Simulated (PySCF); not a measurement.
# C7H10O: runs on many settings, part 2 of 2

PySCF 2.14.0. Atoms count from 0. Earlier steps stand in the parts before.

## (4) Indirect couplings: PBE0/pcSseg-1

Job settings and geometry (Å):

```
{"job": {"kind": "j", "xc": "PBE0", "basis": "pcSseg-1"}, "charge": 0, "multiplicity": 1}
C      2.583090    -0.262630    -0.521146
O      1.674761     0.150655     0.476445
C      0.340161     0.042905     0.105598
C     -0.351873    -1.274085     0.137454
C     -1.611791    -1.142431     0.529970
C     -1.964422     0.276522     0.878014
C     -0.699799     1.046438     0.551530
C     -0.255595     1.022921    -0.882371
H      2.434022     0.295905    -1.451933
H      3.578044    -0.059684    -0.129276
H      2.489091    -1.333465    -0.732942
H      0.145922    -2.190200    -0.125937
H     -2.336950    -1.934592     0.605049
H     -2.818160     0.629781     0.294997
H     -2.226578     0.362147     1.935221
H     -0.431011     1.894104     1.161342
H     -0.934544     0.647733    -1.633537
H      0.376871     1.834295    -1.210135
```

Method: PBE0/pcSseg-1 indirect spin-spin coupling, non-relativistic, gas phase.

Standard output:

```text
coarse grid: 14888 points
cycle   1  E = -347.3373637089  dE =  1.368e+00  |g| = 5.726e-01  |ddm| = 3.835e+00
cycle   2  E = -347.3040543666  dE =  3.331e-02  |g| = 7.337e-01  |ddm| = 1.219e+00
cycle   3  E = -347.4065550377  dE = -1.025e-01  |g| = 8.957e-02  |ddm| = 7.408e-01
cycle   4  E = -347.4078306119  dE = -1.276e-03  |g| = 3.546e-02  |ddm| = 9.052e-02
cycle   5  E = -347.4081030845  dE = -2.725e-04  |g| = 5.562e-03  |ddm| = 3.661e-02
cycle   6  E = -347.4081087281  dE = -5.644e-06  |g| = 2.221e-03  |ddm| = 7.829e-03
final grid: 143384 points
cycle   7  E = -347.4678515345  dE = -4.219e-05  |g| = 1.289e-02  |ddm| = 4.066e-02
cycle   8  E = -347.4678169884  dE =  3.455e-05  |g| = 1.878e-02  |ddm| = 2.513e-02
cycle   9  E = -347.4678859847  dE = -6.900e-05  |g| = 1.394e-03  |ddm| = 1.534e-02
cycle  10  E = -347.4678864071  dE = -4.225e-07  |g| = 2.275e-04  |ddm| = 1.591e-03
cycle  11  E = -347.4678864160  dE = -8.905e-09  |g| = 9.470e-05  |ddm| = 3.199e-04
cycle  12  E = -347.4678864178  dE = -1.757e-09  |g| = 3.698e-05  |ddm| = 1.101e-04
cycle  13  E = -347.4678864181  dE = -3.057e-10  |g| = 1.045e-05  |ddm| = 3.946e-05
converged SCF energy = -347.4678864181

Indirect spin-spin couplings (Hz)
  i      j    bonds     total        FC       PSO       DSO        SD
  0 C    1 O    1     12.125    12.969    -0.725    -0.119         -
  0 C    2 C    2     -2.932    -2.680    -0.265     0.012         -
  0 C    3 C    3      0.466     0.469    -0.006     0.003         -
  0 C    5 C    4      0.355     0.386     0.042    -0.073         -
  0 C    6 C    3      3.998     4.149    -0.072    -0.079         -
  0 C    7 C    3      2.440     2.494    -0.052    -0.001         -
  0 C    8 H    1    146.743   145.532     0.394     0.817         -
  0 C    9 H    1    148.773   147.609     0.416     0.749         -
  0 C   10 H    1    147.204   145.947     0.451     0.806         -
  0 C   13 H    5      0.393     0.442     0.235    -0.284         -
  0 C   15 H    4     -0.650    -0.577     0.213    -0.286         -
  1 O    2 C    1     15.333    14.825     0.691    -0.183         -
  1 O    3 C    2     -1.524    -1.837     0.322    -0.009         -
  1 O    4 C    3     -1.671    -1.720     0.013     0.036         -
  1 O    5 C    3     -0.138    -0.239     0.071     0.030         -
  1 O    6 C    2     -5.295    -5.465     0.178    -0.008         -
  1 O    7 C    2      0.038    -0.173     0.209     0.002         -
  1 O    8 H    2     -2.433    -1.795    -0.754     0.117         -
  1 O    9 H    2    -11.179   -10.430    -0.803     0.054         -
  1 O   10 H    2     -2.828    -2.277    -0.669     0.119         -
  1 O   11 H    3     -0.295    -0.308     0.001     0.012         -
  1 O   12 H    4     -0.361    -0.426    -0.122     0.187         -
  1 O   13 H    4     -2.623    -2.703    -0.115     0.195         -
  1 O   14 H    4     -0.254    -0.273    -0.077     0.096         -
  1 O   15 H    3     -0.576    -0.470    -0.054    -0.052         -
  1 O   16 H    3      0.552     0.481    -0.157     0.227         -
  1 O   17 H    3     -1.977    -1.921    -0.014    -0.041         -
  2 C    3 C    1     75.688    77.151    -1.811     0.348         -
  2 C    4 C    2      2.309     2.382    -0.128     0.055         -
  2 C    5 C    2      3.238     3.411    -0.232     0.059         -
  2 C    6 C    1     30.886    32.057    -1.505     0.333         -
  2 C    7 C    1     26.726    27.750    -1.333     0.308         -
  2 C    8 H    3      2.350     2.340    -0.159     0.168         -
  2 C    9 H    3      9.810     9.909     0.390    -0.489         -
  2 C   10 H    3      0.643     0.687    -0.159     0.114         -
  2 C   11 H    2      2.210     2.375    -0.128    -0.037         -
  2 C   12 H    3     11.410    11.465     0.354    -0.409         -
  2 C   13 H    3      4.475     4.525     0.221    -0.271         -
  2 C   14 H    3     -2.337    -2.283     0.134    -0.189         -
  2 C   15 H    2     -3.392    -3.352     0.041    -0.081         -
  2 C   16 H    2     -2.161    -2.251     0.121    -0.031         -
  2 C   17 H    2     -3.380    -3.397     0.048    -0.031         -
  3 C    4 C    1    101.131   110.243    -9.345     0.232         -
  3 C    5 C    2      0.161     0.478    -0.324     0.007         -
  3 C    6 C    2      2.650     2.829    -0.220     0.041         -
  3 C    7 C    2     -2.685    -2.466    -0.243     0.024         -
  3 C    8 H    4      0.218     0.246     0.059    -0.087         -
  3 C    9 H    4     -0.399    -0.339     0.221    -0.281         -
  3 C   11 H    1    160.604   159.386     0.222     0.997         -
  3 C   12 H    2     -2.696    -1.057    -1.181    -0.459         -
  3 C   13 H    3      7.738     7.976     0.136    -0.373         -
  3 C   14 H    3      9.203     9.455     0.079    -0.331         -
  3 C   15 H    3      0.644     0.835     0.251    -0.441         -
  3 C   16 H    3      2.466     2.440    -0.160     0.185         -
  3 C   17 H    3      0.333     0.441     0.311    -0.419         -
  4 C    5 C    1     53.788    54.845    -1.297     0.240         -
  4 C    6 C    2     -0.325    -0.079    -0.292     0.046         -
  4 C    7 C    3      4.205     4.170     0.042    -0.006         -
  4 C   11 H    2     -2.808    -1.151    -1.191    -0.466         -
  4 C   12 H    1    160.163   158.975     0.312     0.876         -
  4 C   13 H    2     -7.819    -7.831     0.094    -0.082         -
  4 C   14 H    2     -9.456    -9.356    -0.019    -0.081         -
  4 C   15 H    3      5.531     5.691     0.271    -0.431         -
  4 C   16 H    4     -0.307    -0.290    -0.174     0.156         -
  4 C   17 H    4      0.450     0.578     0.303    -0.430         -
  5 C    6 C    1     58.051    58.424    -0.645     0.272         -
  5 C    7 C    2     -2.360    -2.239    -0.129     0.009         -
  5 C    9 H    5      0.155     0.208     0.232    -0.284         -
  5 C   11 H    3      9.027     9.162     0.368    -0.503         -
  5 C   12 H    2      4.045     4.236     0.083    -0.274         -
  5 C   13 H    1    149.285   147.324     1.026     0.935         -
  5 C   14 H    1    146.096   144.149     1.031     0.916         -
  5 C   15 H    2      0.631     0.713     0.100    -0.183         -
  5 C   16 H    3      4.439     4.428    -0.108     0.119         -
  5 C   17 H    3      3.022     3.109     0.322    -0.409         -
  6 C    7 C    1     27.561    28.232    -0.923     0.252         -
  6 C   10 H    4     -0.235    -0.140     0.223    -0.318         -
  6 C   11 H    3      3.891     3.991     0.380    -0.480         -
  6 C   12 H    3      4.704     4.772     0.382    -0.450         -
  6 C   13 H    2     -2.169    -2.174     0.023    -0.018         -
  6 C   14 H    2     -4.279    -4.256    -0.014    -0.009         -
  6 C   15 H    1    171.937   170.257     0.527     1.153         -
  6 C   16 H    2     -2.772    -2.922     0.331    -0.182         -
  6 C   17 H    2     -2.851    -2.919     0.220    -0.152         -
  7 C   10 H    4      0.163     0.210     0.092    -0.139         -
  7 C   11 H    3      0.773     0.847     0.224    -0.299         -
  7 C   12 H    4     -1.907    -1.879     0.320    -0.347         -
  7 C   13 H    3      3.527     3.526    -0.044     0.045         -
  7 C   14 H    3      4.829     4.917     0.362    -0.450         -
  7 C   15 H    2     -2.270    -2.277     0.236    -0.230         -
  7 C   16 H    1    169.161   167.437     0.718     1.006         -
  7 C   17 H    1    164.838   163.005     0.856     0.977         -
  8 H    9 H    2    -12.054   -11.808     2.271    -2.518         -
  8 H   10 H    2     -9.215    -9.044     2.098    -2.269         -
  8 H   13 H    6     -0.195    -0.061     0.664    -0.798         -
  8 H   14 H    6     -0.191    -0.017     0.896    -1.071         -
  8 H   16 H    5      0.158     0.167    -0.149     0.141         -
  9 H   10 H    2    -11.825   -11.589     2.283    -2.520         -
  9 H   11 H    5     -0.160    -0.013     0.690    -0.837         -
  9 H   12 H    6     -0.166     0.019     0.902    -1.087         -
  9 H   14 H    6     -0.159    -0.001     0.765    -0.923         -
  9 H   15 H    5     -0.186    -0.030     0.673    -0.830         -
  9 H   16 H    5     -0.182     0.047     1.154    -1.382         -
 10 H   11 H    5      0.354     0.003    -1.818     2.169         -
 10 H   13 H    6     -0.198    -0.032     0.789    -0.954         -
 10 H   14 H    6     -0.162     0.003     0.757    -0.922         -
 10 H   16 H    5     -0.156    -0.039     0.373    -0.490         -
 10 H   17 H    5     -0.249    -0.079     0.721    -0.891         -
 11 H   12 H    3      5.401     5.813     0.486    -0.898         -
 11 H   13 H    4     -3.312    -2.978     1.525    -1.859         -
 11 H   14 H    4     -3.360    -3.029     1.440    -1.771         -
 11 H   15 H    4      0.194     0.526     1.716    -2.049         -
 12 H   13 H    3      2.521     2.601     0.630    -0.710         -
 12 H   14 H    3      2.680     2.827     0.725    -0.872         -
 12 H   15 H    4      1.007     1.287     1.678    -1.958         -
 12 H   16 H    5      0.172     0.301     0.497    -0.625         -
 12 H   17 H    5     -0.448    -0.173     1.449    -1.724         -
 13 H   14 H    2    -17.748   -17.751     2.141    -2.138         -
 13 H   15 H    3      0.482     0.718     1.198    -1.434         -
 13 H   16 H    4     -0.301    -0.457    -0.981     1.137         -
 13 H   17 H    4     -0.777    -0.585     0.949    -1.141         -
 14 H   15 H    3      5.308     5.303    -0.061     0.066         -
 14 H   16 H    4     -1.021    -0.779     1.426    -1.668         -
 14 H   17 H    4     -0.921    -0.685     1.486    -1.722         -
 15 H   16 H    3      3.035     3.340     2.219    -2.524         -
 15 H   17 H    3      7.398     7.358     0.053    -0.013         -
 16 H   17 H    2     -7.347    -7.287     2.580    -2.640         -
```

Wall time 75 s (1 thread, shared host).

This basis has no tight s functions, so the Fermi-contact terms are rough.

A choice of the couplings up to four bonds, sorted by the number of bonds, with means over like pairs; isotopes 13C, 1H, 17O:

| pair | bonds | J (Hz) | Fermi contact (Hz) | dihedral (°) |
| --- | --- | --- | --- | --- |
| C6–H15 | 1 | 171.9 | 170.3 | – |
| C7–H16 | 1 | 169.2 | 167.4 | – |
| C7–H17 | 1 | 164.8 | 163.0 | – |
| C3–H11 | 1 | 160.6 | 159.4 | – |
| C4–H12 | 1 | 160.2 | 159.0 | – |
| C5–H13 | 1 | 149.3 | 147.3 | – |
| C0–H8 | 1 | 147.6 | 146.4 | – |
| C5–H14 | 1 | 146.1 | 144.1 | – |
| C3–C4 | 1 | 101.1 | 110.2 | – |
| H13–H14 | 2 | -17.7 | -17.8 | – |
| H8–H9 | 2 | -11.0 | -10.8 | – |
| C4–H14 | 2 | -9.5 | -9.4 | – |
| C4–H13 | 2 | -7.8 | -7.8 | – |
| H16–H17 | 2 | -7.3 | -7.3 | – |
| O1–H8 | 2 | -5.5 | -4.8 | – |
| O1–C6 | 2 | -5.3 | -5.5 | – |
| C6–H14 | 2 | -4.3 | -4.3 | – |
| C5–H12 | 2 | 4.0 | 4.2 | – |
| C2–H12 | 3 | 11.4 | 11.5 | 178 |
| C3–H14 | 3 | 9.2 | 9.5 | -117 |
| C5–H11 | 3 | 9.0 | 9.2 | 177 |
| C3–H13 | 3 | 7.7 | 8.0 | 124 |
| H15–H17 | 3 | 7.4 | 7.4 | 4 |
| C4–H15 | 3 | 5.5 | 5.7 | -146 |
| H11–H12 | 3 | 5.4 | 5.8 | -3 |
| H14–H15 | 3 | 5.3 | 5.3 | -26 |
| C7–H14 | 3 | 4.8 | 4.9 | -179 |
| H11–H14 | 4 | -3.4 | -3.0 | – |
| H11–H13 | 4 | -3.3 | -3.0 | – |
| O1–H13 | 4 | -2.6 | -2.7 | – |
| C7–H12 | 4 | -1.9 | -1.9 | – |
| H14–H16 | 4 | -1.0 | -0.8 | – |
| H12–H15 | 4 | 1.0 | 1.3 | – |

The spin-dipole term was not solved, so all couplings lack that part.

The response was solved for the nuclei of C, H alone, so couplings that need other nuclei can be missing.

Quadrupole couplings from the field gradients of the same density:

| atom | isotope | eQq/h (MHz) | η |
| --- | --- | --- | --- |
| O1 | 17O | -12.2 | 0.98 |

Shifts (PBE0/pcSseg-1, scaled to CDCl3) and these couplings together give the proton spectrum at 400 MHz below.

1H NMR δ 6.31 (dt, J = 5.4, 3.3 Hz, 1H), 5.28 (dtd, J = 5.4, 2.6, 1.0 Hz, 1H), 3.45 (s, 3H), 2.75 (m, 1H), 2.11 (ddd, J = 17.7, 3.3, 2.5 Hz, 1H), 1.91 (m, 1H), 1.24 (t, J = 7.4 Hz, 1H), -0.10 (ddd, J = 7.3, 3.0, 1.0 Hz, 1H).

## (5) NMR shieldings: revPBE/pcSseg-1

The job, as its differences from that of step 4:

```diff
@@ -1,2 +1,2 @@
-{"job": {"kind": "j", "xc": "PBE0", "basis": "pcSseg-1"}, "charge": 0, "multiplicity": 1}
+{"job": {"kind": "nmr", "xc": "revPBE", "basis": "pcSseg-1", "pop": true, "grid": 1}, "charge": 0, "multiplicity": 1}
 C      2.583090    -0.262630    -0.521146
```

Method: GIAO revPBE/pcSseg-1 NMR shielding, non-relativistic, gas phase.

Standard output:

```text
final grid: 66160 points
cycle   1  E = -347.6536813123  dE =  1.063e+00  |g| = 7.185e-01  |ddm| = 3.894e+00
cycle   2  E = -347.4542992357  dE =  1.994e-01  |g| = 1.213e+00  |ddm| = 2.214e+00
cycle   3  E = -347.7655739536  dE = -3.113e-01  |g| = 1.829e-01  |ddm| = 1.649e+00
cycle   4  E = -347.7716850559  dE = -6.111e-03  |g| = 5.945e-02  |ddm| = 2.024e-01
cycle   5  E = -347.7723832732  dE = -6.982e-04  |g| = 1.749e-02  |ddm| = 6.854e-02
cycle   6  E = -347.7724178899  dE = -3.462e-05  |g| = 1.263e-02  |ddm| = 2.658e-02
cycle   7  E = -347.7724591782  dE = -4.129e-05  |g| = 2.568e-03  |ddm| = 1.307e-02
cycle   8  E = -347.7724608014  dE = -1.623e-06  |g| = 5.489e-04  |ddm| = 2.853e-03
cycle   9  E = -347.7724608743  dE = -7.294e-08  |g| = 1.084e-04  |ddm| = 7.355e-04
cycle  10  E = -347.7724608769  dE = -2.558e-09  |g| = 4.097e-05  |ddm| = 1.864e-04
cycle  11  E = -347.7724608772  dE = -3.163e-10  |g| = 1.959e-05  |ddm| = 5.131e-05
converged SCF energy = -347.7724608772

GIAO shielding tensors (ppm)
atom      isotropic    diamagn.    paramagn.     s11        s22        s33       span
  0 C      122.941     244.136    -121.195     91.399     97.933    179.492     88.094
  1 O      287.004     394.958    -107.954    249.052    267.740    344.220     95.168
  2 C      101.525     246.362    -144.837     53.284     78.540    172.751    119.467
  3 C       47.298     251.602    -204.304    -52.882     48.410    146.365    199.247
  4 C       53.152     254.099    -200.947    -48.031     57.410    150.078    198.109
  5 C      140.516     248.773    -108.257    128.674    139.528    153.347     24.673
  6 C      152.966     252.783     -99.817    116.185    150.619    192.095     75.910
  7 C      158.066     253.067     -95.001    125.216    150.116    198.866     73.650
  8 H       28.339      29.872      -1.533     24.551     26.701     33.765      9.214
  9 H       28.072      28.300      -0.228     24.140     25.422     34.656     10.516
 10 H       28.041      29.790      -1.748     23.951     25.964     34.210     10.259
 11 H       25.219      32.519      -7.300     23.599     24.911     27.148      3.549
 12 H       26.327      31.188      -4.861     23.971     25.858     29.152      5.180
 13 H       29.544      29.074       0.470     25.272     27.735     35.626     10.354
 14 H       28.875      29.293      -0.418     24.555     26.425     35.646     11.091
 15 H       29.869      32.619      -2.750     24.133     28.318     37.157     13.024
 16 H       31.936      32.471      -0.535     26.686     29.836     39.285     12.598
 17 H       30.507      32.195      -1.688     26.578     27.398     37.543     10.965
```

Wall time 75 s (1 thread, shared host).

Key values: δ C3 135.4, C4 129.6, C2 81.2, C0 59.8, H11 6.55, H12 5.44 ppm.

## (6) Side by side: NMR shifts

Shifts (ppm) of some atoms, chosen among heavy atoms and hydrogens apart, with basis size and wall time:

| run | C3 | C4 | C2 | C5 | H14 | H13 | O1 | functions | time |
| --- | --- | --- | --- | --- | --- | --- | --- | --- | --- |
| PBE0/pcSseg-1 | 140.1 | 134.0 | 78.7 | 40.4 | 2.81 | 2.13 | 33.0 | 186 | 76 s |
| revPBE/pcSseg-1 | 135.4 | 129.6 | 81.2 | 42.2 | 2.89 | 2.22 | 47.0 | 186 | 75 s |

## (7) Summary of results

The summary covers parts 1 to 2.

```
                                                              quantity                                                value
                                        lowest singlet (PBE0/6-311G**)                          6.14 eV (202 nm), f = 0.075
                              brightest single state of those computed                          state 4, 7.45 eV, f = 0.096
                                                        lowest triplet                                              4.13 eV
                                 surface potential, least and greatest                                   -1.52 V and 0.78 V
                                13C shifts against TMS (PBE0/pcSseg-1)       140.1, 134.0, 78.7, 58.9, 40.4, 28.0, 24.2 ppm
1H shifts against TMS (PBE0/pcSseg-1, means over atoms taken as alike)  6.58, 5.49, 3.54, 2.81, 2.13, 1.92, 1.20, -0.22 ppm
                                17O shifts against H2O (PBE0/pcSseg-1)                                             33.0 ppm
                         largest coupling of the table (PBE0/pcSseg-1)                             1J(C,H) C6–H15, 171.9 Hz
                                              range of the shift of O1                                     33.0 to 47.0 ppm
```

**Reading.** Single values in the summary come from the first run of each kind that ended normally (PBE0/6-311G**; PBE0/pcSseg-1; PBE0/pcSseg-1), which need not be the best level. The first singlet state (HOMO→LUMO 0.88) lies at 6.14 eV and is bright; of the 12 states computed, the strongest absorption comes from state 4 at 7.45 eV. The lowest triplet lies 2.01 eV below the lowest singlet (triplets in Tamm-Dancoff, singlets in full TDDFT). States above −ε(HOMO) lie where TDDFT describes them poorly and they hang on the basis; the brightest is among them. The basis of PBE0/6-311G** has no diffuse functions, so Rydberg states are missing and the high states are unreliable. In the run at PBE0/pcSseg-1, the largest coupling of the table is C6–H15, 171.9 Hz, of which the Fermi-contact term gives 170.3 Hz. Couplings across rotatable bonds belong to this one conformer; where others are populated, the observed values are averages. Across the 2 runs the shift of O1 moves most, between 33.0 (PBE0/pcSseg-1) and 47.0 ppm (revPBE/pcSseg-1). Couplings from bases without tight functions are rough.
